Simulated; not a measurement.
# NaAlO3: from a guess to a relaxed structure, part 2 of 4

Where does this trial cell of NaAlO3 go when cell and atoms are let free?

DFT PBE, scalar-relativistic, plane waves, PAW. Earlier steps stand in the parts before.

## (4) Rough relaxation on the coarse mesh

The input, input.yaml:

```yaml
crystal:
  lattice:
    - [-1.75738887, 2.79876057, 3.52955295]
    - [1.75738887, -2.79876057, 3.52955295]
    - [1.75738887, 2.79876057, -3.52955295]
  atoms:
    - { symbol: Na, position: [0.0, 0.0, 0.0] }
    - { symbol: Al, position: [0.5, 0.0, 0.5] }
    - { symbol: O, position: [0.2163407, 0.2163407, 0.0] }
    - { symbol: O, position: [0.7836593, 0.7836593, 0.0] }
    - { symbol: O, position: [0.5, 0.5, 0.0] }
basis:
  ecutwfc: 420
kpoints:
  mp_grid: { grid: [6, 6, 6] }
hamiltonian:
  xc: pbe
scf:
  occupations: { method: gaussian, width: 0.1 }
  lower_state_search: "off"
output:
  forces: true
  stress: true
  eigenvalues: true
relax:
  adjacent_minimum: "off"
  f_tol: 0.04
  max_steps: 70
  cell: { stress_tol: 0.4 }
```

Started as:

```
> dft run input.yaml --threads 1 --pin off --max-ram 2560MiB --backend cpu --events-out ev --progress --plain --runs-dir out
```

Standard output:

```text
Warning: RAYON_NUM_THREADS=1 ignored (pool sized by the plan → 1); use --threads N
Engine: dft, x86_64-unknown-linux-gnu
Pseudopotentials: kind: paw
Pseudopotential: Na, paw, valence charge 9, recommended cutoff 420 eV (normal), Na.paw
Pseudopotential: Al, paw, valence charge 3, recommended cutoff 420 eV (normal), Al.paw
Pseudopotential: O, paw, valence charge 6, recommended cutoff 420 eV (normal), O.paw
Functional definition: PBE
  parameter kappa = 0.804
  parameter beta = 0.06672455060314922
  exchange = pbe_x(kappa = kappa, mu = beta*pi^2/3)
  correlation = pbe_c(beta = beta)
Crystal: 5 atoms, lattice volume = 69.441 Å³
Basis set: ecut = 420 eV, 1363 PW (Γ), exchange–correlation on 72×72×72 points (8 copies of the dense FFT grid, shifted against one another)
Bands: 20, of which v1, the nominal top of the filled ones, is band 15 counted from 1 (14 counted from 0)
Symmetry: 8 space group operations
Space group: Immm (ITA 71), of the structure as read, at distance tolerance 4.1e-5 Å
k-points: 46 of 216
Non-local potential: Na, projectors of the file, l = 0: 3, l = 1: 2, l = 2: 1
Non-local potential: Al, projectors of the file, l = 0: 2, l = 1: 2, l = 2: 1
Non-local potential: O, projectors of the file, l = 0: 2, l = 1: 2, l = 2: 1
PAW form: soft (Blöchl's): semilocal exchange-correlation on the pseudo side does not see the compensation charge
PAW one-centre angular grid: Na, 110 points (default); XC on 64 Gauss nodes
PAW one-centre angular grid: Al, 110 points (default); XC on 64 Gauss nodes
PAW one-centre angular grid: O, 110 points (default); XC on 64 Gauss nodes
Initial density: superposition of atomic densities (neutral atoms: chi_scale 0, normalization atom), corrected by the library's trained network
Initial wavefunctions: pseudopotential atomic-orbital guess
Functional: x = pbe(κ = 0.804, μ = 0.2195149727645171), c = pbe(β = 0.06672455060314922)
SCF iter   1: F=—  HF=-3715.646218 eV  |F-HF|=—  |Δ(HF+E_count)|=         —  Δρ=5.99e-2  dr2=2.99e0  ethr=1.77e-3  ⟨swp⟩=5.8  Hψ=4866  notcnv=0
preconditioner: auto → none  [insulator: Δε(μ)=0.223 eV  Ē_g=13.456 eV  σ=0.100 eV  W_gap=0.84  n_scr=16 (ndim 8)  ℏωp=22.7 eV  f_vac=0.046  D(μ)=0.10/eV (n_scr^D=0)  ε∞_Penn≈3.9]
SCF iter   2: F=—  HF=-3716.895723 eV  |F-HF|=—  |Δ(HF+E_count)|=    1.25e0  Δρ=1.18e-1  dr2=1.07e1  ethr=1.77e-3  ⟨swp⟩=3.0  Hψ=2302  notcnv=0  defer=43  recentre
preconditioner: auto → LDOS  [insulator: Δε(μ)=0.114 eV  Ē_g=14.129 eV  σ=0.100 eV  W_gap=0.58  n_scr=16 (ndim 8)  ℏωp=23.6 eV  f_vac=0.060  D(μ)=0.89/eV (n_scr^D=4)  ε∞_Penn≈3.8  β→1.0]
SCF iter   3: F=—  HF=-3715.185218 eV  |F-HF|=—  |Δ(HF+E_count)|=    1.71e0  Δρ=9.63e-3  dr2=8.71e-2  ethr=1.77e-3  ⟨swp⟩=3.0  Hψ=2176  notcnv=0  defer=26
SCF iter   4: F=—  HF=-3715.178327 eV  |F-HF|=—  |Δ(HF+E_count)|=   6.89e-3  Δρ=5.41e-3  dr2=1.87e-2  ethr=2.90e-4  ⟨swp⟩=2.0  Hψ=1851  notcnv=0  defer=40
SCF iter   5: F=—  HF=-3715.174645 eV  |F-HF|=—  |Δ(HF+E_count)|=   3.68e-3  Δρ=1.06e-3  dr2=6.44e-4  ethr=6.23e-5  ⟨swp⟩=2.0  Hψ=1357  notcnv=0  defer=38
SCF iter   6: F=—  HF=-3715.174645 eV  |F-HF|=—  |Δ(HF+E_count)|=   5.84e-7  Δρ=2.41e-4  dr2=2.44e-5  ethr=2.15e-6  ⟨swp⟩=2.0  Hψ=1103  notcnv=0  defer=38
SCF iter   7: F=—  HF=-3715.174706 eV  |F-HF|=—  |Δ(HF+E_count)|=   6.14e-5  Δρ=6.43e-5  dr2=1.19e-6  ethr=8.14e-8  ⟨swp⟩=2.4  Hψ=1415  notcnv=0  defer=38
SCF iter   8: F=—  HF=-3715.174707 eV  |F-HF|=—  |Δ(HF+E_count)|=   6.43e-7  Δρ=2.48e-5  dr2=2.02e-7  ethr=3.97e-9  ⟨swp⟩=2.0  Hψ=1492  notcnv=0  defer=38
SCF iter   9: F=-3715.174707 eV  HF=-3715.174707 eV  |F-HF|=8.27e-9  |Δ(HF+E_count)|=   1.11e-8  Δρ=5.11e-6  dr2=1.50e-8  ethr=3.33e-10  ⟨swp⟩=8.1  Hψ=4237  notcnv=0
SCF 1 converged in 9 iterations: F = -3715.174707 eV  dr2 = 1.50e-8
relax step   1: F+E_penalty+E_count = -3715.17470693 eV  Δ(F+E_penalty+E_count) = +0.000e0 eV  max|allowed force component| = 1.290e1 eV/Å  Δτ_max = 0.0000 Å  P = +24.066 GPa  Ω = 69.441 Å³  (9 SCF iters, dr2 threshold 1.00e-7 eV, accepted)
[... from here on, the SCF cycles and remarks between the steps are left out ...]
relax step   2: F+E_penalty+E_count = -3717.61373336 eV  Δ(F+E_penalty+E_count) = -2.439e0 eV  max|allowed force component| = 7.835e0 eV/Å  Δτ_max = 0.0933 Å  P = +13.699 GPa  Ω = 72.545 Å³  energy of the carried Pulay correction = -9.490e-3 eV  (7 SCF iters, dr2 threshold 5.00e-7 eV, accepted)
relax step   3: F+E_penalty+E_count = -3719.45661539 eV  Δ(F+E_penalty+E_count) = -1.843e0 eV  max|allowed force component| = 2.156e0 eV/Å  Δτ_max = 0.1517 Å  P = +8.804 GPa  Ω = 74.590 Å³  energy of the carried Pulay correction = -1.552e-2 eV  (8 SCF iters, dr2 threshold 5.00e-7 eV, accepted)
relax step   4: F+E_penalty+E_count = -3719.80794069 eV  Δ(F+E_penalty+E_count) = -3.513e-1 eV  max|allowed force component| = 1.069e0 eV/Å  Δτ_max = 0.0373 Å  P = +1.582 GPa  Ω = 80.741 Å³  energy of the carried Pulay correction = -3.267e-2 eV  (7 SCF iters, dr2 threshold 5.00e-7 eV, accepted)
relax step   5: F+E_penalty+E_count = -3719.88170346 eV  Δ(F+E_penalty+E_count) = -7.376e-2 eV  max|allowed force component| = 1.246e-1 eV/Å  Δτ_max = 0.0455 Å  P = +0.927 GPa  Ω = 79.096 Å³  energy of the carried Pulay correction = -2.822e-2 eV  (8 SCF iters, dr2 threshold 5.00e-7 eV, accepted)
relax step   6: F+E_penalty+E_count = -3719.89506216 eV  Δ(F+E_penalty+E_count) = -1.336e-2 eV  max|allowed force component| = 1.260e-1 eV/Å  Δτ_max = 0.0103 Å  P = -0.079 GPa  Ω = 81.472 Å³  energy of the carried Pulay correction = -3.461e-2 eV  (7 SCF iters, dr2 threshold 5.00e-7 eV, accepted)
relax step   7: F+E_penalty+E_count = -3719.89684172 eV  Δ(F+E_penalty+E_count) = -1.780e-3 eV  max|allowed force component| = 1.746e-4 eV/Å  Δτ_max = 0.0053 Å  P = -0.006 GPa  Ω = 81.234 Å³  energy of the carried Pulay correction = -3.398e-2 eV  (6 SCF iters, dr2 threshold 5.00e-7 eV, accepted)
relax step   8: F+E_penalty+E_count = -3720.05892349 eV  Δ(F+E_penalty+E_count) = -1.621e-1 eV  max|allowed force component| = 1.911e-2 eV/Å  Δτ_max = 0.0000 Å  P = +2.477 GPa  Ω = 81.234 Å³  stress off target by 4.36e0 GPa  SCF on the basis re-selected at this cell (its energy is not comparable with the rows above)  (8 SCF iters)
relax step   9: F+E_penalty+E_count = -3720.13009605 eV  Δ(F+E_penalty+E_count) = -7.117e-2 eV  max|allowed force component| = 8.478e-3 eV/Å  Δτ_max = 0.0055 Å  P = +1.371 GPa  Ω = 85.376 Å³  energy of the carried Pulay correction = -1.533e-2 eV  (7 SCF iters, dr2 threshold 5.00e-7 eV, accepted)
relax step  10: F+E_penalty+E_count = -3720.15337761 eV  Δ(F+E_penalty+E_count) = -2.328e-2 eV  max|allowed force component| = 9.124e-3 eV/Å  Δτ_max = 0.0046 Å  P = +0.444 GPa  Ω = 89.339 Å³  energy of the carried Pulay correction = -3.628e-2 eV  (6 SCF iters, dr2 threshold 5.00e-7 eV, accepted)
relax step  11: F+E_penalty+E_count = -3720.14373640 eV  Δ(F+E_penalty+E_count) = +9.641e-3 eV  max|allowed force component| = 7.228e-3 eV/Å  Δτ_max = 0.0013 Å  P = -0.242 GPa  Ω = 91.756 Å³  energy of the carried Pulay correction = -5.213e-2 eV  (6 SCF iters, dr2 threshold 5.00e-7 eV, accepted)
relax step  12: F+E_penalty+E_count = -3720.24470510 eV  Δ(F+E_penalty+E_count) = -1.010e-1 eV  max|allowed force component| = 6.792e-3 eV/Å  Δτ_max = 0.0000 Å  P = +0.583 GPa  Ω = 91.756 Å³  stress off target by 2.02e0 GPa  SCF on the basis re-selected at this cell (its energy is not comparable with the rows above)  (7 SCF iters)
relax step  13: F+E_penalty+E_count = -3720.26866000 eV  Δ(F+E_penalty+E_count) = -2.395e-2 eV  max|allowed force component| = 3.525e-2 eV/Å  Δτ_max = 0.0007 Å  P = +0.841 GPa  Ω = 94.510 Å³  energy of the carried Pulay correction = -9.213e-3 eV  (6 SCF iters, dr2 threshold 5.00e-7 eV, accepted)
relax step  14: F+E_penalty+E_count = -3720.27262721 eV  Δ(F+E_penalty+E_count) = -3.967e-3 eV  max|allowed force component| = 2.376e-2 eV/Å  Δτ_max = 0.0009 Å  P = +0.408 GPa  Ω = 98.189 Å³  energy of the carried Pulay correction = -2.423e-2 eV  (7 SCF iters, dr2 threshold 5.00e-7 eV, accepted)
relax step  15: F+E_penalty+E_count = -3720.26628647 eV  Δ(F+E_penalty+E_count) = +6.341e-3 eV  max|allowed force component| = 3.616e-3 eV/Å  Δτ_max = 0.0001 Å  P = +0.003 GPa  Ω = 99.836 Å³  energy of the carried Pulay correction = -3.226e-2 eV  (7 SCF iters, dr2 threshold 5.00e-7 eV, accepted)
relax step  16: F+E_penalty+E_count = -3720.32260019 eV  Δ(F+E_penalty+E_count) = -5.631e-2 eV  max|allowed force component| = 4.917e-3 eV/Å  Δτ_max = 0.0000 Å  P = +0.357 GPa  Ω = 99.836 Å³  stress off target by 1.13e0 GPa  SCF on the basis re-selected at this cell (its energy is not comparable with the rows above)  (7 SCF iters)
relax step  17: F+E_penalty+E_count = -3720.33160245 eV  Δ(F+E_penalty+E_count) = -9.002e-3 eV  max|allowed force component| = 2.186e-3 eV/Å  Δτ_max = 0.0006 Å  P = +0.173 GPa  Ω = 103.505 Å³  energy of the carried Pulay correction = -1.095e-2 eV  (7 SCF iters, dr2 threshold 5.00e-7 eV, accepted)
relax step  18: F+E_penalty+E_count = -3720.32416199 eV  Δ(F+E_penalty+E_count) = +7.440e-3 eV  max|allowed force component| = 7.735e-3 eV/Å  Δτ_max = 0.0005 Å  P = +0.029 GPa  Ω = 107.027 Å³  energy of the carried Pulay correction = -2.463e-2 eV  (7 SCF iters, dr2 threshold 5.00e-7 eV, accepted)
relax step  19: F+E_penalty+E_count = -3720.36360525 eV  Δ(F+E_penalty+E_count) = -3.944e-2 eV  max|allowed force component| = 7.043e-3 eV/Å  Δτ_max = 0.0000 Å  P = +0.263 GPa  Ω = 107.027 Å³  stress off target by 7.02e-1 GPa  SCF on the basis re-selected at this cell (its energy is not comparable with the rows above)  (7 SCF iters)
relax step  20: F+E_penalty+E_count = -3720.36563514 eV  Δ(F+E_penalty+E_count) = -2.030e-3 eV  max|allowed force component| = 1.132e-2 eV/Å  Δτ_max = 0.0008 Å  P = +0.162 GPa  Ω = 110.532 Å³  energy of the carried Pulay correction = -9.629e-3 eV  (7 SCF iters, dr2 threshold 5.00e-7 eV, accepted)
relax step  21: F+E_penalty+E_count = -3720.35670543 eV  Δ(F+E_penalty+E_count) = +8.930e-3 eV  max|allowed force component| = 1.783e-3 eV/Å  Δτ_max = 0.0013 Å  P = -0.024 GPa  Ω = 113.875 Å³  energy of the carried Pulay correction = -2.112e-2 eV  (9 SCF iters, accepted)
relax step  22: F+E_penalty+E_count = -3720.38789023 eV  Δ(F+E_penalty+E_count) = -3.118e-2 eV  max|allowed force component| = 2.203e-3 eV/Å  Δτ_max = 0.0000 Å  P = +0.144 GPa  Ω = 113.875 Å³  stress off target by 4.66e-1 GPa  SCF on the basis re-selected at this cell (its energy is not comparable with the rows above)  (7 SCF iters)
relax step  23: F+E_penalty+E_count = -3720.38656507 eV  Δ(F+E_penalty+E_count) = +1.325e-3 eV  max|allowed force component| = 8.965e-4 eV/Å  Δτ_max = 0.0001 Å  P = +0.078 GPa  Ω = 116.954 Å³  energy of the carried Pulay correction = -7.926e-3 eV  (7 SCF iters, dr2 threshold 5.00e-7 eV, accepted)
relax step  24: F+E_penalty+E_count = -3720.37992869 eV  Δ(F+E_penalty+E_count) = +6.636e-3 eV  max|allowed force component| = 3.044e-3 eV/Å  Δτ_max = 0.0003 Å  P = -0.012 GPa  Ω = 119.551 Å³  energy of the carried Pulay correction = -1.585e-2 eV  (9 SCF iters, accepted)
relax step  25: F+E_penalty+E_count = -3720.40182421 eV  Δ(F+E_penalty+E_count) = -2.190e-2 eV  max|allowed force component| = 2.784e-3 eV/Å  Δτ_max = 0.0000 Å  P = +0.099 GPa  Ω = 119.551 Å³  stress off target by 3.30e-1 GPa  SCF on the basis re-selected at this cell (its energy is not comparable with the rows above)  (7 SCF iters)
basis re-selected at this cell: Δ(F+E_penalty+E_count) = -2.190e-2 eV, ΔP = +0.112 GPa vs the last step (what re-selecting the basis moved, of the pressure what is left beyond the Pulay correction that the steps carried, after the strain that the cell walked since its last selection, with what the two solves' SCF thresholds leave and, on support functions, any second-order correction that the steps lacked; it is no measure of the basis error at this ecutwfc). This SCF's stress stands 3.30e-1 GPa from its target on what of the cell is left free (relax.cell.stress_tol is 4.00e-1 GPa) and its largest allowed force component is 2.78e-3 eV/Å (relax.f_tol is 4.00e-2 eV/Å): within both
SCF converged after 7 iterations
Free energy (F): -3720.401824 eV
Harris-Foulkes:  -3720.401824 eV  (|F-HF|=4.46e-9)
Internal energy: -3720.401350 eV  (E = F + TS)
E sigma→0 (E₀):  -3720.401587 eV
Entropy (-TS):   -0.000474 eV (-0.095 meV/atom)
Fermi energy:    0.421932 eV
--- Per-component energies (eV) ---
  E_band       = -381.633028
  E_kinetic    = 663.859337
  E_local      = -3477.125427  (includes V_loc(G=0)·N_el)
  E_nonlocal   = 269.066347
  E_hartree    = 1334.132977
  E_xc         = -297.575645
  E_vxc        = -357.979130  (∫ρ·V_xc dr)
  E_paw        = -1202.324944  (= ΣΔE_a)
  E_vpaw       = -147.727746  (= ΣTr[D̂ρ^β])
  E_aug_tail   = 0.007021  (compensation charges beyond the density's cutoff)
  E_ewald      = -1010.441017
  E_smearing   = -0.000474  (= −TS)
  E_closure    = -0.000000  (closes the sum)
  Σ components = -3720.401824   (vs F -3720.401824, Δ=0.00e0)
--- Forces (eV/Å), atoms counted from 1 ---
  atom   1  Na     0.00000000     0.00000000     0.00000000
  atom   2  Al    -0.00000000     0.00000000    -0.00000000
  atom   3  O      0.00000000     0.00000000     0.00278417
  atom   4  O     -0.00000000     0.00000000    -0.00278417
  atom   5  O     -0.00000000     0.00000000     0.00000000
  max |Σ_I F_I| component: 4.34e-19 eV/Å
--- Stress (GPa, compression-positive) ---
       -0.007597       0.000000       0.000000
        0.000000       0.330225      -0.000000
        0.000000      -0.000000      -0.024303
  P = ⅓ Tr σ = 0.0994 GPa (0.994 kbar)
--- Band table (eV; the first three rows and the last of 46) ---
  k-point 0: bands = ["-50.6048", "-22.5731", "-22.5714", "-22.4805", "-20.9625", "-15.7167", "-14.6985", "-7.1680", "-5.7132", "-5.1532", "-0.9490", "-0.7344", "-0.2614", "0.0774", "0.2015", "0.5052", "2.4244", "4.5036", "4.5713", "5.9699"]
  k-point 1: bands = ["-50.6040", "-22.5872", "-22.5700", "-22.4785", "-20.8795", "-15.6775", "-14.6606", "-7.6303", "-5.6803", "-5.0631", "-0.8512", "-0.7990", "-0.6162", "-0.4350", "0.1058", "1.5151", "2.4509", "4.1770", "5.1016", "6.3478"]
  k-point 2: bands = ["-50.6025", "-22.6153", "-22.5670", "-22.4746", "-20.7063", "-15.5972", "-14.5832", "-8.4481", "-5.6108", "-4.8675", "-1.6687", "-1.0431", "-0.6658", "-0.3736", "0.1762", "2.4961", "3.0297", "3.7005", "5.7003", "6.8509"]
  k-point 45: bands = ["-50.6048", "-22.5731", "-22.5715", "-22.4806", "-20.9616", "-15.7222", "-14.6939", "-7.1688", "-5.7076", "-5.2087", "-1.0503", "-0.4650", "-0.2543", "-0.1934", "0.1938", "1.1688", "2.3984", "4.0199", "4.3065", "4.8356"]
--- Relaxed structure (19 steps of the walk, 19 accepted, 6 SCFs on fresh bases) ---
  F+E_penalty+E_count = -3720.40182421 eV   max|allowed force component| = 2.784e-3 eV/Å   (the final SCF, on the basis selected at the relaxed cell)
  cell:  # Å, volume = 119.5506 Å³
    - [-1.6619732531834956, 4.582890197889227, 3.923994998517678]
    - [1.6619732531834956, -4.582890197889227, 3.923994998517678]
    - [1.6619732531834956, 4.582890197889227, -3.923994998517678]
  atoms:
    - { symbol: Na, position: [-7.894483020258265e-19, -7.8944830202582655e-19, 5.472837424229803e-35] }
    - { symbol: Al, position: [0.5, -7.8944830202582655e-19, 0.5] }
    - { symbol: O, position: [0.26568140553378183, 0.26568140553378183, -2.189134969691921e-34] }
    - { symbol: O, position: [0.7343185944662182, 0.7343185944662182, 5.472837424229803e-35] }
    - { symbol: O, position: [0.5000000000000001, 0.5000000000000001, 5.472837424229803e-35] }
```

Wall time 64 s (1 thread of Intel Xeon 6975P-C (Granite Rapids), shared host); peak memory 0.47 GiB.

The steps of the relaxation:

| step | E - E(step 1) (eV/cell) | largest force component (eV/Å) | pressure (GPa) | volume (Å³) |
| --- | --- | --- | --- | --- |
| 1 | 0.0000 | 12.9036 | 24.07 | 69.44 |
| 2 | -2.4390 | 7.8346 | 13.70 | 72.54 |
| 3 | -4.2819 | 2.1557 | 8.80 | 74.59 |
| 4 | -4.6332 | 1.0692 | 1.58 | 80.74 |
| 5 | -4.7070 | 0.1246 | 0.93 | 79.10 |
| 6 | -4.7204 | 0.1260 | -0.08 | 81.47 |
| 7 | -4.7221 | 0.0002 | -0.01 | 81.23 |
| 8 | -4.8842 | 0.0191 | 2.48 | 81.23 |
| 9 | -4.9554 | 0.0085 | 1.37 | 85.38 |
| 10 | -4.9787 | 0.0091 | 0.44 | 89.34 |
| 11 | -4.9690 | 0.0072 | -0.24 | 91.76 |
| 12 | -5.0700 | 0.0068 | 0.58 | 91.76 |
| 13 | -5.0940 | 0.0353 | 0.84 | 94.51 |
| 14 | -5.0979 | 0.0238 | 0.41 | 98.19 |
| 15 | -5.0916 | 0.0036 | 0.00 | 99.84 |
| 16 | -5.1479 | 0.0049 | 0.36 | 99.84 |
| 17 | -5.1569 | 0.0022 | 0.17 | 103.51 |
| 18 | -5.1495 | 0.0077 | 0.03 | 107.03 |
| 19 | -5.1889 | 0.0070 | 0.26 | 107.03 |
| 20 | -5.1909 | 0.0113 | 0.16 | 110.53 |
| 21 | -5.1820 | 0.0018 | -0.02 | 113.88 |
| 22 | -5.2132 | 0.0022 | 0.14 | 113.88 |
| 23 | -5.2119 | 0.0009 | 0.08 | 116.95 |
| 24 | -5.2052 | 0.0030 | -0.01 | 119.55 |
| 25 | -5.2271 | 0.0028 | 0.10 | 119.55 |

Step 1 is the start. Steps 8, 12, 16, 19, 22, 25 each repeat the geometry before them on a plane-wave basis chosen anew, so the energy can jump there without any move. The walk judges its steps with a correction for the finite basis (Pulay term) that this column leaves out, so accepted steps can climb here and lower ones be refused.

Lengths and angles in the start's conventional setting:

|  | before | after | change |
| --- | --- | --- | --- |
| a (Å) | 3.515 | 3.324 | -5.4 % |
| b (Å) | 5.598 | 9.166 | +63.7 % |
| c (Å) | 7.059 | 7.848 | +11.2 % |
| volume (Å³/atom) | 13.89 | 23.91 | +72.2 % |
| shortest distance (Å) | 1.527 | 1.662 | +8.8 % |
| space group (0.01 Å) | Immm | Immm | same |

Forces and stress were held to the start's 8 operations: a distortion of lower symmetry was not tested.

(Part 2 of 4 ends here.)
